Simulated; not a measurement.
# Si63C64 defect cell: magnetic states, part 2 of 3

Aim: for Si63C64 defect cell, compare magnetic states.

DFT PBE, scalar-relativistic, plane waves, PAW.

## (3) Relaxing the atoms: total moment held at 2 μB, charge -2

It takes the final geometry of step 2: atoms are rattled by 0.02 Å.

input.yaml

```yaml
crystal:
  lattice:
    - [12.3159999983, 0.0, 0.0]
    - [-6.1579999991, 10.6659688715, 0.0]
    - [0.0, 0.0, 10.08]
  atoms:
    - { symbol: C, position: [-0.0132477756, -0.0074474599, 0.0101762779], spin: 0.5 }
    - { symbol: C, position: [0.2565204303, -0.0066215059, 0.0084931627], spin: 0.5 }
    - { symbol: C, position: [0.2547958361, 0.2625446843, 0.0057255478], spin: 0.5 }
    - { symbol: C, position: [0.1650126996, 0.0810967534, 0.7330886865], spin: 0.5 }
    - { symbol: Si, position: [0.1662567, 0.3327850352, 0.9344462713] }
    - { symbol: Si, position: [0.1662160883, 0.8367791595, 0.9414346037] }
    - { symbol: Si, position: [0.4135304137, 0.0849355561, 0.9358037726] }
    - { symbol: Si, position: [0.4131709525, 0.3300185715, 0.9369111138] }
    - { symbol: Si, position: [0.9206326092, 0.0850622652, 0.9378667728] }
    - { symbol: Si, position: [0.9177596496, 0.8346263271, 0.9375392437] }
    - { symbol: Si, position: [0.0007911568, -0.0011365485, 0.6897484389] }
    - { symbol: Si, position: [0.249739108, -5.03584e-05, 0.6902552099] }
    - { symbol: Si, position: [0.2515247576, 0.2524075533, 0.6895883581] }
    - { symbol: Si, position: [0.0031286294, -0.0001337084, 0.1857497784] }
    - { symbol: Si, position: [0.250057031, 0.0011062943, 0.1872326035] }
    - { symbol: Si, position: [0.2527264247, 0.2512568008, 0.1876786908] }
    - { symbol: C, position: [-0.0008646487, 0.2500354746, 0.0031396306] }
    - { symbol: C, position: [-0.0010937736, 0.7470938619, -0.0010329156] }
    - { symbol: C, position: [0.5005907144, 0.2523846641, 0.0001226425] }
    - { symbol: C, position: [0.0876011574, 0.1679159018, 0.2504776349] }
    - { symbol: C, position: [0.0835192767, 0.918453636, 0.2497524009] }
    - { symbol: C, position: [0.3325636814, 0.1677499783, 0.2502553165] }
    - { symbol: C, position: [0.1683574102, 0.3336044728, 0.7438451528] }
    - { symbol: C, position: [0.166016846, 0.8292320243, 0.7525722244] }
    - { symbol: C, position: [0.4198043343, 0.0827037756, 0.7472082204] }
    - { symbol: C, position: [0.4157964345, 0.3353788038, 0.7491181087] }
    - { symbol: C, position: [0.9150576308, 0.0830480701, 0.7536630152] }
    - { symbol: C, position: [0.9175200591, 0.8341513483, 0.7510606202] }
    - { symbol: Si, position: [0.0027790111, 0.2518600531, 0.6864313675] }
    - { symbol: Si, position: [-0.0009325928, 0.7488337031, 0.686429985] }
    - { symbol: Si, position: [0.5011230502, 0.2489290358, 0.6876839768] }
    - { symbol: Si, position: [-0.0013674894, 0.2485733515, 0.1889365218] }
    - { symbol: Si, position: [-0.0008614072, 0.7497238565, 0.1883518387] }
    - { symbol: Si, position: [0.5009277971, 0.2511719441, 0.187711376] }
    - { symbol: C, position: [0.2474129951, 0.5017041489, 0.0013255823] }
    - { symbol: C, position: [0.2505297014, 0.747560462, 0.0053384363] }
    - { symbol: C, position: [0.4995325922, 0.0016931664, 0.0004280149] }
    - { symbol: C, position: [0.5008264231, 0.5020526139, -0.0002215592] }
    - { symbol: C, position: [0.7445905139, -0.0018587504, 0.0012448856] }
    - { symbol: C, position: [0.751723204, 0.7463701517, 0.0003032122] }
    - { symbol: C, position: [0.3364655708, 0.418219438, 0.2498167145] }
    - { symbol: C, position: [0.3295617335, 0.913119382, 0.2490780539] }
    - { symbol: C, position: [0.8302115705, 0.9122418868, 0.2472015276] }
    - { symbol: C, position: [-0.0006669194, -0.0011551907, 0.4989664744] }
    - { symbol: C, position: [0.2489646224, -0.001912051, 0.5023044641] }
    - { symbol: C, position: [0.2549955494, 0.2546648434, 0.5018724832] }
    - { symbol: Si, position: [0.4190472205, 0.5856678331, 0.9417637142] }
    - { symbol: Si, position: [0.4199781167, 0.8358110053, 0.9370551799] }
    - { symbol: Si, position: [0.6647201717, 0.334892541, 0.937870333] }
    - { symbol: Si, position: [0.6661513595, 0.8318700522, 0.9357331581] }
    - { symbol: Si, position: [0.9194652726, 0.3341198933, 0.9359433485] }
    - { symbol: Si, position: [0.9176727526, 0.5840774941, 0.9390919241] }
    - { symbol: Si, position: [0.253405622, 0.4997967591, 0.6855025634] }
    - { symbol: Si, position: [0.249264883, 0.7487377125, 0.6891299265] }
    - { symbol: Si, position: [0.500717057, 0.0008381931, 0.6869163968] }
    - { symbol: Si, position: [0.5002436679, 0.4989050371, 0.6890678065] }
    - { symbol: Si, position: [0.7486007922, -0.0019086894, 0.6890306324] }
    - { symbol: Si, position: [0.7503452687, 0.7526571645, 0.6889203797] }
    - { symbol: Si, position: [0.2509876021, 0.4999971904, 0.1873352586] }
    - { symbol: Si, position: [0.247403169, 0.7526176401, 0.1858381157] }
    - { symbol: Si, position: [0.5006283141, -0.0013303625, 0.1871690395] }
    - { symbol: Si, position: [0.4983363639, 0.4978598505, 0.1871123279] }
    - { symbol: Si, position: [0.7505780664, -0.0009097119, 0.1849449186] }
    - { symbol: Si, position: [0.7494962156, 0.7507943585, 0.1897292151] }
    - { symbol: Si, position: [0.0851512671, 0.1670146012, 0.4363609854] }
    - { symbol: Si, position: [0.0850197163, 0.9170940299, 0.4378602206] }
    - { symbol: Si, position: [0.3350085676, 0.1676342188, 0.4393276805] }
    - { symbol: C, position: [0.0808789025, 0.4155057622, 0.2461554859] }
    - { symbol: C, position: [0.0836635218, 0.6667236967, 0.2513865294] }
    - { symbol: C, position: [0.5833286264, 0.1659887625, 0.2537256721] }
    - { symbol: C, position: [0.5804044859, 0.4141448658, 0.2483247678] }
    - { symbol: C, position: [0.8338739999, 0.1660237082, 0.2486617299] }
    - { symbol: C, position: [0.8329094637, 0.6694325055, 0.2482993613] }
    - { symbol: C, position: [0.4147911616, 0.5830922354, 0.748039409] }
    - { symbol: C, position: [0.4175351336, 0.8358425735, 0.7487562471] }
    - { symbol: C, position: [0.6663285649, 0.3326864085, 0.7490894719] }
    - { symbol: C, position: [0.6685075262, 0.8343358813, 0.7489642663] }
    - { symbol: C, position: [0.9149849953, 0.3331258018, 0.751121879] }
    - { symbol: C, position: [0.9164746574, 0.5830056749, 0.7458827713] }
    - { symbol: C, position: [0.000178027, 0.2472420088, 0.4980341323] }
    - { symbol: C, position: [-0.0006156902, 0.749988845, 0.5006674371] }
    - { symbol: C, position: [0.4985422785, 0.2494508852, 0.499373652] }
    - { symbol: Si, position: [0.1631452117, 0.5826825291, 0.9365644702] }
    - { symbol: Si, position: [0.6673829465, 0.0834044193, 0.9398533604] }
    - { symbol: Si, position: [0.6688121891, 0.5848481518, 0.9403386318] }
    - { symbol: Si, position: [0.3344201709, 0.416588787, 0.4410459049] }
    - { symbol: Si, position: [0.3319091089, 0.916483118, 0.4400668034] }
    - { symbol: Si, position: [0.833302709, 0.9178902521, 0.4367670047] }
    - { symbol: C, position: [-0.0007013105, 0.5008563024, 0.0018802381] }
    - { symbol: C, position: [0.752046219, 0.2502043103, 0.0010594799] }
    - { symbol: C, position: [0.7516229701, 0.5007086452, -0.002116807] }
    - { symbol: C, position: [0.166884568, 0.5859344506, 0.7469842378] }
    - { symbol: C, position: [0.6673934802, 0.0827444779, 0.7514429773] }
    - { symbol: C, position: [0.6655534607, 0.5833205195, 0.7454318435] }
    - { symbol: C, position: [0.2509306968, 0.5022877901, 0.4978630159] }
    - { symbol: C, position: [0.2512464501, 0.7483775921, 0.5007392478] }
    - { symbol: C, position: [0.4967871663, 0.0020312124, 0.4991034394] }
    - { symbol: C, position: [0.4982092995, 0.4978760793, 0.4988711309] }
    - { symbol: C, position: [0.7511066396, -0.0009459212, 0.502616707] }
    - { symbol: C, position: [0.7497654466, 0.7503674061, 0.4998363279] }
    - { symbol: Si, position: [0.0030366604, 0.5048119077, 0.688953627] }
    - { symbol: Si, position: [0.7504171799, 0.2491914895, 0.6896639757] }
    - { symbol: Si, position: [0.7506533758, 0.4967663947, 0.68491945] }
    - { symbol: Si, position: [0.0039267481, 0.5008557923, 0.1878588942] }
    - { symbol: Si, position: [0.7518853021, 0.2519422102, 0.1891914709] }
    - { symbol: Si, position: [0.7515153729, 0.5039268148, 0.1876275912] }
    - { symbol: Si, position: [0.0814654162, 0.4155365067, 0.4376891821] }
    - { symbol: Si, position: [0.0826163678, 0.6664750257, 0.4385776109] }
    - { symbol: Si, position: [0.5771100024, 0.1651315938, 0.4398372905] }
    - { symbol: Si, position: [0.5834489431, 0.415304789, 0.4367125919] }
    - { symbol: Si, position: [0.8350386958, 0.166127217, 0.4368996914] }
    - { symbol: Si, position: [0.8360856251, 0.6661336064, 0.4393093185] }
    - { symbol: C, position: [0.333315178, 0.6667660945, 0.2477795506] }
    - { symbol: C, position: [0.5831657098, 0.6690299056, 0.2473992635] }
    - { symbol: C, position: [0.5826596765, 0.9144185407, 0.2491819092] }
    - { symbol: C, position: [0.4984116539, 0.7469441531, 0.0026720574] }
    - { symbol: Si, position: [0.5008404185, 0.7522777822, 0.6861643345] }
    - { symbol: Si, position: [0.5036692702, 0.7543769865, 0.1880679111] }
    - { symbol: C, position: [0.8327313726, 0.4175642992, 0.249804641] }
    - { symbol: C, position: [-0.0004964863, 0.499752792, 0.4992477657] }
    - { symbol: C, position: [0.7503464165, 0.2493161926, 0.4986960944] }
    - { symbol: C, position: [0.7511897719, 0.4996678314, 0.5056449467] }
    - { symbol: Si, position: [0.3322199707, 0.6653037205, 0.4369898445] }
    - { symbol: Si, position: [0.583299988, 0.6653412081, 0.435573567] }
    - { symbol: Si, position: [0.5848503945, 0.9143769426, 0.4410833824] }
    - { symbol: C, position: [0.4992332803, 0.748008436, 0.5040523984] }
    - { symbol: Si, position: [0.8320583066, 0.4147773915, 0.4380167764] }
  symmetry: { detect: false }
magnetization:
  spin_polarized: true
  initial_magnetization: 2
  spin_locking: { lock_magnetization: hard }
total_charge: -2
scf:
  occupations: { method: fixed }
output:
  forces: true
  stress: false
  eigenvalues: true
  efg: {}
  charged_corrections: { epsilon: [9.7, 9.7, 10.0] }
kpoints:
  mp_grid: { grid: [1, 1, 1] }
hamiltonian:
  xc: pbe
relax:
  f_tol: 0.02
  max_steps: 60
```

Started as:

```sh
dft run input.yaml --threads 8 --pin off --max-ram 18432MiB --backend cpu --events-out ev --progress --plain --runs-dir out
```

Standard output, cut to the lines that bear on the results:

```text
Warning: RAYON_NUM_THREADS=8 ignored (pool sized by the plan → 8); use --threads N
[...]
Pseudopotentials: kind: paw
Pseudopotential: C, paw, valence charge 4, recommended cutoff 420 eV (normal), C.paw
Pseudopotential: Si, paw, valence charge 4, recommended cutoff 420 eV (normal), Si.paw
Functional definition: PBE
[...]
Crystal: 127 atoms, lattice volume = 1324.130 Å³
[...]
    - { symbol: C, position: [0.7501213924368058, 0.5000049884284309, 0.5002458979189316] }
    - { symbol: Si, position: [0.3332256670581106, 0.6665813115675379, 0.43805180894563633] }
    - { symbol: Si, position: [0.5835681537880915, 0.6665851663272766, 0.43804994415694726] }
    - { symbol: Si, position: [0.58355427709776, 0.9169085610040104, 0.4380557945468246] }
    - { symbol: C, position: [0.5001142635114533, 0.7500213728519283, 0.500549502961668] }
    - { symbol: Si, position: [0.8334459914143373, 0.41668819618381536, 0.4378822460163954] }
```

Wall time 99 s (8 threads of Intel Xeon Platinum 8375C at 2.90GHz (Ice Lake), shared host); peak memory 3.2 GiB.

Relaxation path:

| step | E - E(step 1) (eV/cell) | largest force component (eV/Å) |
| --- | --- | --- |
| 1 | 0.0000 | 2.8690 |
| 2 | -1.4754 | 1.4094 |
| 3 | -1.9865 | 0.5506 |
| 4 | -1.9636 | 0.9648 |
| 5 | -2.0018 | 0.0217 |
| 6 | -2.0019 | 0.0076 |

Step 1 is the start. Step 4 was tried and not accepted.

## (4) Relaxing the atoms: total moment held at 1 μB, charge -3

It takes the final geometry of step 2: atoms are rattled by 0.02 Å.

input.yaml: that of step 3 with these lines changed.

```diff
@@ -6,6 +6,6 @@
   atoms:
-    - { symbol: C, position: [-0.0132477756, -0.0074474599, 0.0101762779], spin: 0.5 }
-    - { symbol: C, position: [0.2565204303, -0.0066215059, 0.0084931627], spin: 0.5 }
-    - { symbol: C, position: [0.2547958361, 0.2625446843, 0.0057255478], spin: 0.5 }
-    - { symbol: C, position: [0.1650126996, 0.0810967534, 0.7330886865], spin: 0.5 }
+    - { symbol: C, position: [-0.0132477756, -0.0074474599, 0.0101762779], spin: 0.25 }
+    - { symbol: C, position: [0.2565204303, -0.0066215059, 0.0084931627], spin: 0.25 }
+    - { symbol: C, position: [0.2547958361, 0.2625446843, 0.0057255478], spin: 0.25 }
+    - { symbol: C, position: [0.1650126996, 0.0810967534, 0.7330886865], spin: 0.25 }
     - { symbol: Si, position: [0.1662567, 0.3327850352, 0.9344462713] }
@@ -136,5 +136,5 @@
   spin_polarized: true
-  initial_magnetization: 2
+  initial_magnetization: 1
   spin_locking: { lock_magnetization: hard }
-total_charge: -2
+total_charge: -3
 scf:
```

Started as:

```sh
dft run input.yaml --threads 8 --pin off --max-ram 18432MiB --backend cpu --events-out ev --progress --plain --runs-dir out
```

Standard output:

```text
Warning: RAYON_NUM_THREADS=8 ignored (pool sized by the plan → 8); use --threads N
[... 9 set-up lines as earlier in the session ...]
Crystal: 127 atoms, lattice volume = 1324.130 Å³
Basis set: ecut = 420 eV, 25935 PW (Γ), exchange–correlation on 180×180×144 points (8 copies of the dense FFT grid, shifted against one another)
Bands: 383, of which v1, the nominal top of the filled ones, is band 256 counted from 1 (255 counted from 0)
Symmetry: 1 space group operations
k-points: 1
[... 6 set-up lines as earlier in the session ...]
Starting moments: Σ|m| = 1 μB on 4 of 127 sites
[... 2 set-up lines as earlier in the session ...]
SCF iter   1: F=—  HF=-56209.269120 eV  |F-HF|=—  |Δ(HF+E_count)|=         —  Δρ=7.56e-2 (↑7.56e-2 ↓7.56e-2)  dr2=3.74e2  dr2_m=1.56e-1  M=1.000 μB ∫|m|=1.105 μB  β_m=0.30  ethr=3.10e-3  ⟨swp⟩=4.0  Hψ=2792  notcnv=0  defer=242
preconditioner: auto → Resta (q_TF=auto, 2.328 Å⁻¹)  ε∞=4.2  [insulator: Δε(μ)=0.056 eV  Ē_g=12.841 eV  n_scr=276 (ndim 8)  ℏωp=23.1 eV  f_vac=0.000  ε∞_Penn≈4.2]
spin=Collinear: Resta preconditioning applied to the charge; magnetization (m = ρ↑ − ρ↓) channel mixes plain (no charge-response kernel on spin).
SCF iter   2: F=—  HF=-56129.438027 eV  |F-HF|=—  |Δ(HF+E_count)|=    7.98e1  Δρ=4.23e-2 (↑4.19e-2 ↓4.23e-2)  dr2=1.15e2  dr2_m=1.20e-1  M=1.000 μB ∫|m|=1.147 μB  β_m=0.47  ethr=3.10e-3  ⟨swp⟩=2.5  Hψ=1405  notcnv=0  defer=242
SCF iter   3: F=—  HF=-56098.885039 eV  |F-HF|=—  |Δ(HF+E_count)|=    3.06e1  Δρ=1.67e-2 (↑1.51e-2 ↓1.67e-2)  dr2=2.04e1  dr2_m=1.07e-1  M=1.000 μB ∫|m|=1.292 μB  β_m=0.47  ethr=3.10e-3  ⟨swp⟩=3.0  Hψ=1408  notcnv=0  defer=244
SCF iter   4: F=—  HF=-56097.016736 eV  |F-HF|=—  |Δ(HF+E_count)|=    1.87e0  Δρ=8.56e-3 (↑8.54e-3 ↓8.56e-3)  dr2=3.50e0  dr2_m=1.14e-2  M=1.000 μB ∫|m|=1.144 μB  β_m=0.58  ethr=3.10e-3  ⟨swp⟩=2.0  Hψ=921  notcnv=0  defer=242
SCF iter   5: F=—  HF=-56096.816318 eV  |F-HF|=—  |Δ(HF+E_count)|=   2.00e-1  Δρ=4.22e-3 (↑3.14e-3 ↓4.22e-3)  dr2=1.02e0  dr2_m=1.26e-2  M=1.000 μB ∫|m|=1.151 μB  β_m=0.57  ethr=6.85e-4  ⟨swp⟩=2.0  Hψ=734  notcnv=0  defer=249
SCF iter   6: F=—  HF=-56096.769790 eV  |F-HF|=—  |Δ(HF+E_count)|=   4.65e-2  Δρ=2.98e-3 (↑1.28e-3 ↓2.98e-3)  dr2=4.95e-1  dr2_m=1.77e-2  M=1.000 μB ∫|m|=1.152 μB  β_m=0.54  ethr=1.99e-4  ⟨swp⟩=2.0  Hψ=901  notcnv=0  defer=250
SCF iter   7: F=—  HF=-56096.763828 eV  |F-HF|=—  |Δ(HF+E_count)|=   5.96e-3  Δρ=3.76e-3 (↑9.95e-4 ↓3.76e-3)  dr2=5.46e-1  dr2_m=4.22e-2  M=1.000 μB ∫|m|=1.164 μB  β_m=0.41  ethr=9.68e-5  ⟨swp⟩=2.0  Hψ=706  notcnv=0  defer=242
SCF iter   8: F=—  HF=-56096.781362 eV  |F-HF|=—  |Δ(HF+E_count)|=   1.75e-2  Δρ=6.03e-3 (↑5.76e-4 ↓6.03e-3)  dr2=1.13e0  dr2_m=1.21e-1  M=1.000 μB ∫|m|=1.201 μB  β_m=0.37  ethr=9.68e-5  ⟨swp⟩=2.0  Hψ=528  notcnv=0  defer=242
SCF iter   9: F=—  HF=-56096.784004 eV  |F-HF|=—  |Δ(HF+E_count)|=   2.64e-3  Δρ=5.65e-3 (↑4.40e-4 ↓5.65e-3)  dr2=1.02e0  dr2_m=1.05e-1  M=1.000 μB ∫|m|=1.205 μB  β_m=0.69  ethr=9.68e-5  ⟨swp⟩=1.0  Hψ=524  notcnv=0  defer=242
SCF iter  10: F=—  HF=-56096.784464 eV  |F-HF|=—  |Δ(HF+E_count)|=   4.60e-4  Δρ=4.42e-3 (↑1.31e-4 ↓4.42e-3)  dr2=6.73e-1  dr2_m=5.86e-2  M=1.000 μB ∫|m|=1.213 μB  β_m=0.58  ethr=9.68e-5  ⟨swp⟩=2.0  Hψ=535  notcnv=0  defer=242
[... 92 lines left out ...]
iteration 101: the SCF's residuals had fallen too slowly under its mixing. It goes on by minimising its free energy, and can end on another state than longer mixing would; under `scf.algorithm: density_mixing` no SCF does so, but by `scf.convergence.dm_fallback`
[... 90 lines left out ...]
SCF iter 191: F=-56096.455785 eV  HF=-56096.766847 eV  |F-HF|=3.11e-1  |Δ(HF+E_count)|=   1.75e-4  Δρ=3.41e-3 (↑6.40e-6 ↓3.41e-3)  dr2=4.03e-1  dr2_m=3.52e-2  M=1.000 μB ∫|m|=1.296 μB  β_m=0.01  ethr=1.96e-7  ⟨swp⟩=1.0  Hψ=524  notcnv=0  defer=251
SCF iter 192: F=-56096.464232 eV  HF=-56096.766830 eV  |F-HF|=3.03e-1  |Δ(HF+E_count)|=   1.69e-5  Δρ=3.37e-3 (↑5.97e-6 ↓3.37e-3)  dr2=3.93e-1  dr2_m=3.44e-2  M=1.000 μB ∫|m|=1.292 μB  β_m=0.00  ethr=1.96e-7  ⟨swp⟩=1.0  Hψ=524  notcnv=0  defer=251
SCF iter 193: F=-56096.456522 eV  HF=-56096.766930 eV  |F-HF|=3.10e-1  |Δ(HF+E_count)|=   9.99e-5  Δρ=3.40e-3 (↑3.45e-6 ↓3.40e-3)  dr2=4.00e-1  dr2_m=3.51e-2  M=1.000 μB ∫|m|=1.241 μB  β_m=0.00  ethr=1.96e-7  ⟨swp⟩=1.0  Hψ=524  notcnv=0  defer=251
SCF iter 194: F=-56096.456834 eV  HF=-56096.766941 eV  |F-HF|=3.10e-1  |Δ(HF+E_count)|=   1.08e-5  Δρ=3.40e-3 (↑3.17e-6 ↓3.40e-3)  dr2=3.99e-1  dr2_m=3.51e-2  M=1.000 μB ∫|m|=1.242 μB  β_m=0.00  ethr=1.96e-7  ⟨swp⟩=1.0  Hψ=524  notcnv=0  defer=251
SCF iter 195: F=-56096.456908 eV  HF=-56096.766914 eV  |F-HF|=3.10e-1  |Δ(HF+E_count)|=   2.63e-5  Δρ=3.40e-3 (↑3.18e-6 ↓3.40e-3)  dr2=3.99e-1  dr2_m=3.50e-2  M=1.000 μB ∫|m|=1.242 μB  β_m=0.00  ethr=1.96e-7  ⟨swp⟩=1.0  Hψ=524  notcnv=0  defer=251
SCF iter 196: F=-56096.456240 eV  HF=-56096.766580 eV  |F-HF|=3.10e-1  |Δ(HF+E_count)|=   3.34e-4  Δρ=3.41e-3 (↑3.39e-6 ↓3.41e-3)  dr2=4.03e-1  dr2_m=3.54e-2  M=1.000 μB ∫|m|=1.260 μB  β_m=0.00  ethr=1.96e-7  ⟨swp⟩=1.0  Hψ=524  notcnv=0  defer=251
SCF iter 197: F=-56096.459094 eV  HF=-56096.766714 eV  |F-HF|=3.08e-1  |Δ(HF+E_count)|=   1.34e-4  Δρ=3.39e-3 (↑3.18e-6 ↓3.39e-3)  dr2=3.96e-1  dr2_m=3.48e-2  M=1.000 μB ∫|m|=1.245 μB  β_m=0.00  ethr=1.96e-7  ⟨swp⟩=1.0  Hψ=524  notcnv=0  defer=251
SCF iter 198: F=-56096.472928 eV  HF=-56096.766850 eV  |F-HF|=2.94e-1  |Δ(HF+E_count)|=   1.36e-4  Δρ=3.32e-3 (↑5.52e-6 ↓3.32e-3)  dr2=3.82e-1  dr2_m=3.35e-2  M=1.000 μB ∫|m|=1.286 μB  β_m=0.00  ethr=1.96e-7  ⟨swp⟩=10.5  Hψ=3156  notcnv=0
SCF iter 199: F=-56096.476313 eV  HF=-56096.766805 eV  |F-HF|=2.90e-1  |Δ(HF+E_count)|=   4.48e-5  Δρ=3.31e-3 (↑4.44e-6 ↓3.31e-3)  dr2=3.78e-1  dr2_m=3.32e-2  M=1.000 μB ∫|m|=1.285 μB  β_m=0.00  ethr=1.96e-7  ⟨swp⟩=1.0  Hψ=1298  notcnv=0
SCF iter 200: F=-56096.455151 eV  HF=-56096.766886 eV  |F-HF|=3.12e-1  |Δ(HF+E_count)|=   8.05e-5  Δρ=3.41e-3 (↑2.12e-6 ↓3.41e-3)  dr2=4.02e-1  dr2_m=3.53e-2  M=1.000 μB ∫|m|=1.237 μB  β_m=0.00  ethr=1.96e-7  ⟨swp⟩=2.0  Hψ=1415  notcnv=0
Error: did not converge after 200 iterations: dr2 = 4.02e-1 (threshold 1.00e-5), under the density mixer `msr1`, which `scf.mixing.algorithm: auto` chose by the deck's other keys (a typed `msr1` with `scf.mixing.negative_modes: turned` turns such directions too, except where a hybrid's exchange operator stays frozen); at k-index 0, counted from 0 in this SCF's own list of k-points, in the ↓ solve channel the highest band that the last eigensolve's fill by count filled, 11.289515 eV, and the lowest that it left empty, 11.290135 eV, lay 6.202e-4 eV apart, the closest at any k-point: where those lie closer than the levels still move from one iteration to the next, and no symmetry of the run holds them equal, such a fill need not settle, and opposed starting moments at zero total moment, or else a narrow smearing, may settle it (`scf.occupations.method`, Limitations, in the input reference); raise `scf.max_iter`, which need not help a stalled SCF, or adjust the mixing (`scf.mixing`) or, under a smearing, its width (`scf.occupations.width`, in either direction: another width is another result); at 106 of the mixer's solves, the last at iteration 200, it left a direction of its history that read negative out of its fit (`negative_modes` in the `scf_iter` events has the course): raise `scf.max_iter` if the run was on its way down from a saddle point, or type `scf.mixing.negative_modes: fitted`, under which every direction is fitted and a run can close on a saddle point; under `broyden` a `scf.mixing.restart` policy that damps `beta` has them fitted too: type `damp_beta: false` with it to keep the rule; this run sums exchange and correlation on more points than the dense box has (`basis.xc_grid`), where a deck that converges on the dense box may not converge: try another level (where the key is left out runs that use forces, runs that use the stress, dielectric runs by a finite field, finite-displacement phonons, runs of phonons.displacement_patterns under a GGA or a meta-GGA, phonons by method: dfpt, dielectric runs by the response, runs on support functions, runs on PAW files under a meta-GGA or a hybrid on one, runs at kind: all_electron or under a hybrid on a GGA, runs under a text's formulas of a gradient, and runs on PAW files that evaluate rPW86 or Becke's exchange or LYP's correlation can take a finer level, which can go by the root key accuracy; a number is taken as typed), or, where it is served, `1`, the dense box, on which forces and the stress change with where the atoms sit on the grid; a lower level also moves a field's Born charges, by the response (dielectric, § Limitations, in the input reference) or by a finite field; under a meta-GGA, try another mixer (`scf.mixing.algorithm: anderson` or `broyden`); mind that the stability of the state on which such a run converges can go unchecked at the default of `scf.lower_state_search`; see `basis.xc_grid`, Limitations; this SCF's setup event announced max_iter 100: the iterations of an SCF that was granted more for a minimisation of its free energy (`minimisation_begun`, or `minimisation_memory_short`) — the other mixer that `auto` picks from is left to try (`scf.mixing.algorithm: broyden`); it can need more iterations, either can converge an SCF that the other leaves open, and the two can end on different states; the input reference at `scf.mixing.algorithm` says more, and from which start to try it
```

Wall time 3.7 min (8 threads of Intel Xeon Platinum 8375C at 2.90GHz (Ice Lake), shared host); peak memory 3.6 GiB.

The run did not end at a result.

(Part 2 of 3 ends here.)
